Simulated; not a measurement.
# Ta2Ag: one candidate structure

Aim: relax Ta2Ag from this start, cadmium chloride type (R-3m, No. 166), and see where it ends.

Program: an electronic-structure code. Level of theory: DFT PBE, scalar-relativistic, plane waves, PAW. These are calculated values, not measurements.

## 1. The starting structure

Symmetry: R-3m, No. 166, trigonal system. Conventional cell: a = 3.472 Å, b = 3.472 Å, c = 15.729 Å, α = 90.00°, β = 90.00°, γ = 120.00°. Around Ta (site symmetry 3m) lie 3 Ag at 2.39 Å. Ag (site symmetry -3m) has 6 Ta at 2.39 Å as nearest neighbours.

As a file:

```xyz
3
Lattice="1.7359 1.0022 5.2429 -1.7359 1.0022 5.2429 0.0000 -2.0045 5.2429" Properties=species:S:1:pos:R:3 pbc="T T T"
Ta    0.0000    0.0000   11.7966
Ta    0.0000    0.0000    3.9322
Ag    0.0000    0.0000    0.0000
```

## 2. Probe: one point at the start

input.yaml reads:

```yaml
crystal:
  lattice:
    - [1.7359232613, 1.0022357622, 5.2429323206]
    - [-1.7359232613, 1.0022357622, 5.2429323206]
    - [0.0, -2.0044715244, 5.2429323206]
  atoms:
    - { symbol: Ta, position: [0.75, 0.75, 0.75] }
    - { symbol: Ta, position: [0.25, 0.25, 0.25] }
    - { symbol: Ag, position: [0.0, 0.0, 0.0] }
basis:
  ecutwfc: 420
kpoints:
  mp_grid: { grid: [6, 6, 6] }
hamiltonian:
  xc: pbe
scf:
  occupations: { method: gaussian, width: 0.1 }
  lower_state_search: "off"
output:
  forces: true
  stress: true
  eigenvalues: true
```

The run is started by

```
$ dft run input.yaml --threads 1 --pin off --max-ram 2560MiB --backend cpu --events-out ev --progress --plain --runs-dir out
```

Standard output, cut to the lines that bear on the results:

```text
Warning: RAYON_NUM_THREADS=1 ignored (pool sized by the plan → 1); use --threads N
[...]
Pseudopotentials: kind: paw
Pseudopotential: Ta, paw, valence charge 13, recommended cutoff 420 eV (normal), Ta.paw
Pseudopotential: Ag, paw, valence charge 19, recommended cutoff 420 eV (normal), Ag.paw
Functional definition: PBE
[...]
Crystal: 3 atoms, lattice volume = 54.730 Å³
Basis set: ecut = 420 eV, 1073 PW (Γ), FFT grids on a1−a3, a2−a3, a3, exchange–correlation on 48×48×80 points (8 copies of the dense FFT grid, shifted against one another)
Bands: 27, of which v1, the nominal top of the filled ones, is band 23 counted from 1 (22 counted from 0)
Symmetry: 12 space group operations
[...]
SCF iter   7: F=-27447.942093 eV  HF=-27447.942093 eV  |F-HF|=1.33e-8  |Δ(HF+E_count)|=   2.28e-7  Δρ=7.01e-6  dr2=3.06e-8  ethr=2.22e-10  ⟨swp⟩=7.0  Hψ=3691  notcnv=0
[...]
SCF converged after 7 iterations
Free energy (F): -27447.942093 eV
[...]
E sigma→0 (E₀):  -27447.928801 eV
Entropy (-TS):   -0.026585 eV (-8.862 meV/atom)
Fermi energy:    18.251205 eV
[...]
--- Forces (eV/Å), atoms counted from 1 ---
  atom   1  Ta     0.00000000    -0.00000000     6.92010774
  atom   2  Ta    -0.00000000     0.00000000    -6.92010774
  atom   3  Ag    -0.00000000     0.00000000    -0.00000000
[...]
--- Stress (GPa, compression-positive) ---
       49.374678      -0.000000       0.000000
       -0.000000      49.374678      -0.000000
        0.000000      -0.000000      33.960380
  P = ⅓ Tr σ = 44.2366 GPa (442.366 kbar)
--- Band table (eV; the first three rows and the last of 32) ---
[... band rows left out ...]
[...]
```

It took 3.3 s on 1 thread of Intel Xeon Platinum 8259CL at 2.50GHz (Skylake/Cascade Lake), shared host; peak memory 0.41 GiB.

The probe gives pressure 44.2 GPa, largest force 6.92 eV/Å, gap on this mesh none (metal). With stress or forces this large, a rough relaxation on a coarse mesh goes ahead of the careful one.

(Part 1 of 4 ends here.)
